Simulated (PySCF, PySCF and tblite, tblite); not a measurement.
# 4-ethoxypyridine (C7H9NO): a path driven as rotation about a bond, and NMR exchange, part 2 of 2

PySCF and tblite. Atoms count from 0.

## 9. Shieldings, start: CAM-B3LYP/pcSseg-1

Job settings and geometry (Å):

```
{"job": {"kind": "nmr", "xc": "CAM-B3LYP", "basis": "pcSseg-1", "pop": false}, "charge": 0, "multiplicity": 1}
C      2.469438    -0.117062    -0.740397
C      1.780329    -0.969162     0.320756
O      0.843877    -0.231493     1.084097
C     -0.370875     0.060315     0.567603
C     -0.869645    -0.366000    -0.661857
C     -2.152795     0.018780    -1.017578
N     -2.939611     0.768887    -0.269515
C     -2.463294     1.171993     0.899276
C     -1.204501     0.852696     1.364314
H      1.752139     0.257155    -1.467021
H      2.956641     0.733358    -0.270059
H      3.217881    -0.711513    -1.257008
H      2.514088    -1.314275     1.054447
H      1.303688    -1.847871    -0.130272
H     -0.295349    -0.981971    -1.334982
H     -2.570884    -0.296343    -1.965100
H     -3.132281     1.783819     1.489802
H     -0.847603     1.195004     2.321838
```

The program printed:

```text
coarse grid: 15336 points
cycle   1  E = -401.7160153977  dE =  1.829e+00  |g| = 6.143e-01  |ddm| = 3.925e+00
cycle   2  E = -401.7059837056  dE =  1.003e-02  |g| = 7.091e-01  |ddm| = 1.131e+00
cycle   3  E = -401.7931621610  dE = -8.718e-02  |g| = 8.596e-02  |ddm| = 5.967e-01
cycle   4  E = -401.7944171889  dE = -1.255e-03  |g| = 3.736e-02  |ddm| = 7.638e-02
cycle   5  E = -401.7947388793  dE = -3.217e-04  |g| = 6.692e-03  |ddm| = 4.009e-02
cycle   6  E = -401.7947493213  dE = -1.044e-05  |g| = 2.374e-03  |ddm| = 7.953e-03
cycle   7  E = -401.7947506481  dE = -1.327e-06  |g| = 7.476e-04  |ddm| = 3.095e-03
final grid: 149008 points
cycle   8  E = -401.8790298731  dE = -3.888e-05  |g| = 5.408e-03  |ddm| = 2.540e-02
cycle   9  E = -401.8790284802  dE =  1.393e-06  |g| = 6.328e-03  |ddm| = 8.922e-03
cycle  10  E = -401.8790360388  dE = -7.559e-06  |g| = 8.903e-04  |ddm| = 4.972e-03
cycle  11  E = -401.8790361997  dE = -1.609e-07  |g| = 1.736e-04  |ddm| = 8.900e-04
cycle  12  E = -401.8790362065  dE = -6.818e-09  |g| = 7.512e-05  |ddm| = 2.554e-04
cycle  13  E = -401.8790362078  dE = -1.298e-09  |g| = 2.175e-05  |ddm| = 8.286e-05
cycle  14  E = -401.8790362080  dE = -1.170e-10  |g| = 5.623e-06  |ddm| = 2.485e-05
converged SCF energy = -401.8790362080

GIAO shielding tensors (ppm)
atom      isotropic    diamagn.    paramagn.     s11        s22        s33       span
  0 C      170.136     248.559     -78.424    150.236    175.489    184.682     34.446
  1 C      119.849     244.962    -125.113     83.984    110.615    164.948     80.965
  2 O      202.396     401.284    -198.888    116.528    209.581    281.078    164.550
  3 C        8.756     254.207    -245.452    -86.674     -5.072    118.012    204.686
  4 C       73.413     261.940    -188.527    -21.300     64.581    176.959    198.259
  5 C       24.631     250.354    -225.723    -88.985     21.691    141.186    230.171
  6 N      -76.328     333.843    -410.170   -373.407   -163.733    308.157    681.564
  7 C       23.910     250.300    -226.391    -90.787     21.921    140.595    231.382
  8 C       62.655     256.382    -193.726    -36.059     63.857    160.168    196.228
  9 H       29.952      32.476      -2.524     24.543     31.431     33.881      9.339
 10 H       30.416      29.992       0.423     26.385     28.328     36.534     10.149
 11 H       30.875      28.256       2.619     27.098     27.563     37.963     10.865
 12 H       27.321      29.157      -1.836     22.100     27.297     32.565     10.465
 13 H       27.409      31.904      -4.495     24.444     26.438     31.343      6.899
 14 H       25.208      35.582     -10.374     21.489     23.595     30.538      9.049
 15 H       23.070      29.677      -6.607     18.962     22.666     27.582      8.620
 16 H       23.044      28.446      -5.402     19.095     22.855     27.183      8.088
 17 H       24.786      32.699      -7.913     21.554     23.418     29.387      7.832
```

Wall time 42 s (1 thread of Arm Neoverse V1, shared host); peak memory 1.1 GiB.

In short: HOMO -8.40 eV, LUMO 0.74 eV; dipole 3.42 D.

## 10. Single-point energy, saddle of leg 1: CAM-B3LYP/pcSseg-1

Job settings and geometry (Å):

```
{"job": {"kind": "sp", "xc": "CAM-B3LYP", "basis": "pcSseg-1", "pop": false}, "charge": 0, "multiplicity": 1}
C      2.535744     0.419236     0.248757
C      1.825776    -0.870193    -0.152365
O      0.635494    -1.158103     0.565705
C     -0.498060    -0.456132     0.241460
C     -1.556609    -1.141965    -0.351093
C     -2.724018    -0.450200    -0.624019
N     -2.891213     0.833805    -0.357978
C     -1.890775     1.478142     0.215482
C     -0.678549     0.891420     0.542085
H      2.009808     1.295097    -0.122566
H      2.616179     0.479521     1.331587
H      3.536451     0.417425    -0.175973
H      2.470428    -1.725507     0.068556
H      1.613231    -0.861335    -1.230562
H     -1.454437    -2.190766    -0.580561
H     -3.568060    -0.945769    -1.085618
H     -2.071560     2.523459     0.430395
H      0.090170     1.461864     1.036709
```

The program printed:

```text
coarse grid: 15336 points
cycle   1  E = -401.7048977810  dE =  1.794e+00  |g| = 6.299e-01  |ddm| = 3.932e+00
cycle   2  E = -401.6929309472  dE =  1.197e-02  |g| = 7.324e-01  |ddm| = 1.138e+00
cycle   3  E = -401.7849132680  dE = -9.198e-02  |g| = 7.933e-02  |ddm| = 6.183e-01
cycle   4  E = -401.7859717443  dE = -1.058e-03  |g| = 3.689e-02  |ddm| = 7.482e-02
cycle   5  E = -401.7862871938  dE = -3.154e-04  |g| = 8.257e-03  |ddm| = 4.197e-02
cycle   6  E = -401.7863018031  dE = -1.461e-05  |g| = 3.939e-03  |ddm| = 1.041e-02
cycle   7  E = -401.7863052227  dE = -3.420e-06  |g| = 6.335e-04  |ddm| = 4.222e-03
final grid: 149008 points
cycle   8  E = -401.8717917399  dE = -3.935e-05  |g| = 5.285e-03  |ddm| = 2.561e-02
cycle   9  E = -401.8717906591  dE =  1.081e-06  |g| = 6.105e-03  |ddm| = 8.986e-03
cycle  10  E = -401.8717976961  dE = -7.037e-06  |g| = 7.663e-04  |ddm| = 4.626e-03
cycle  11  E = -401.8717978145  dE = -1.184e-07  |g| = 1.914e-04  |ddm| = 8.566e-04
cycle  12  E = -401.8717978226  dE = -8.085e-09  |g| = 7.949e-05  |ddm| = 2.720e-04
cycle  13  E = -401.8717978240  dE = -1.419e-09  |g| = 2.277e-05  |ddm| = 9.122e-05
cycle  14  E = -401.8717978241  dE = -1.221e-10  |g| = 5.455e-06  |ddm| = 2.710e-05
converged SCF energy = -401.8717978241
```

Run time: 18 s. Hardware: 1 thread of Arm Neoverse V1, shared host; peak memory 0.76 GiB.

In short: HOMO -8.82 eV, LUMO 0.55 eV; dipole 2.87 D.

## 11. Second level: CAM-B3LYP/pcSseg-1 + D3(BJ)

Job settings and geometry (Å):

```
{"job": {"smiles": "CCOc1ccncc1", "charge": 0, "mult": 1, "motion": "rotation", "what": "aryl ether", "atoms": [3, 2], "drives": [{"terms": [["t", [4, 3, 2, 1], 0.5], ["t", [8, 3, 2, 1], 0.5]], "by": 180, "n": 12}], "study": "path", "level": {"kind": "nmr", "xc": "CAM-B3LYP", "basis": "pcSseg-1", "wide": true}, "fields": [360, 400, 500], "first": 1, "seed": 98, "kind": "pathvar"}, "charge": 0, "multiplicity": 1}
C      2.469438    -0.117062    -0.740397
C      1.780329    -0.969162     0.320756
O      0.843877    -0.231493     1.084097
C     -0.370875     0.060315     0.567603
C     -0.869645    -0.366000    -0.661857
C     -2.152795     0.018780    -1.017578
N     -2.939611     0.768887    -0.269515
C     -2.463294     1.171993     0.899276
C     -1.204501     0.852696     1.364314
H      1.752139     0.257155    -1.467021
H      2.956641     0.733358    -0.270059
H      3.217881    -0.711513    -1.257008
H      2.514088    -1.314275     1.054447
H      1.303688    -1.847871    -0.130272
H     -0.295349    -0.981971    -1.334982
H     -2.570884    -0.296343    -1.965100
H     -3.132281     1.783819     1.489802
H     -0.847603     1.195004     2.321838
```

The program printed:

```text
stationary points (kcal/mol above the start)
  n  kind          group   xTB      DFT    lowest mode
  0  minimum      C1       0.00     0.00      64.6
  1  saddle       C1       5.79     4.52     -55.1
  2  minimum      C1       0.00     0.00      64.7

GFN2-xTB energies: T/K, barrier G, reaction G (kcal/mol), k forward, k back (1/s)
 150.00     5.54     0.01   5.21e+04   5.36e+04
 200.00     5.63     0.01   5.89e+06   6.02e+06
 250.00     5.73     0.01   1.02e+08   1.04e+08
 298.15     5.84     0.01   6.52e+08   6.64e+08
 350.00     5.97     0.01   2.74e+09   2.78e+09
 400.00     6.10     0.01    7.7e+09   7.82e+09
 500.00     6.40     0.01   3.32e+10   3.36e+10

PBE0/pcSseg-1 + D3(BJ) energies: T/K, barrier G, reaction G (kcal/mol), k forward, k back (1/s)
 150.00     4.64     0.01    1.1e+06   1.13e+06
 200.00     4.72     0.01    5.8e+07   5.93e+07
 250.00     4.82     0.01   6.37e+08   6.49e+08
 298.15     4.93     0.01   3.03e+09   3.08e+09
 350.00     5.06     0.01   1.01e+10   1.03e+10
 400.00     5.20     0.01   2.42e+10   2.45e+10
 500.00     5.49     0.01   8.28e+10   8.39e+10

CAM-B3LYP/pcSseg-1 + D3(BJ) energies: T/K, barrier G, reaction G (kcal/mol), k forward, k back (1/s)
 150.00     4.27     0.01   3.71e+06   3.82e+06
 200.00     4.36     0.01   1.44e+08   1.48e+08
 250.00     4.46     0.01   1.32e+09   1.35e+09
 298.15     4.57     0.01   5.58e+09   5.68e+09
 350.00     4.70     0.01    1.7e+10   1.73e+10
 400.00     4.83     0.01   3.82e+10   3.87e+10
 500.00     5.13     0.01   1.19e+11   1.21e+11
```

It took 2.2 min on 1 thread of Arm Neoverse V1, shared host; peak memory 1.1 GiB. This counts the runs that the step sums up.

Barriers by level (kcal/mol; entropies in cal/(mol K)). Zero-point and thermal terms come from xTB in every row. ΔG‡ leaves symmetry out; the rate counts equivalent paths (a factor of 2); effective ΔG‡, where given, is the barrier that would give that rate by Eyring's equation alone:

```tsv
level	ΔE‡	with zero-point	ΔH‡	ΔS‡	ΔG‡ (298 K)	ΔE of reaction	k at 298 K (1/s)	effective ΔG‡
GFN2-xTB	5.79	5.42	5.00	-2.8	5.84	0.00	6.5e+08	5.43
PBE0/pcSseg-1 + D3(BJ)	4.88	4.52	4.09	-2.8	4.93	0.00	3e+09	4.52
CAM-B3LYP/pcSseg-1 + D3(BJ)	4.52	4.15	3.73	-2.8	4.57	0.00	5.6e+09	4.16
```

## 12. Summary of results

This closing draws on all 2 parts.

| quantity | value |
| --- | --- |
| barrier (PBE0/pcSseg-1 + D3(BJ)) | ΔE‡ 4.9, ΔG‡(298 K) 4.9 kcal/mol |
| barrier (GFN2-xTB) | ΔE‡ 5.8 kcal/mol |
| rate at 298 K | 3e+09 s⁻¹ |
| end of the path | the start, renumbered or mirrored |
| coalescence of ¹³C C4 | 109 K at 500 MHz |

What this shows: The barrier is 4.9 kcal/mol at the DFT level (xTB: 5.8); with thermal terms and the count of paths the DFT value gives a rate of 3e+09 s⁻¹ at 298 K. An error of 1.4 kcal/mol changes that rate tenfold. The ¹³C lines of C4 and its partners, 1317 Hz apart at 500 MHz, merge at 109 K, so by this path alone the exchange at 298 K is fast for them; other paths were not followed. CAM-B3LYP/pcSseg-1 + D3(BJ) moves the barrier from 4.9 to 4.5 kcal/mol.
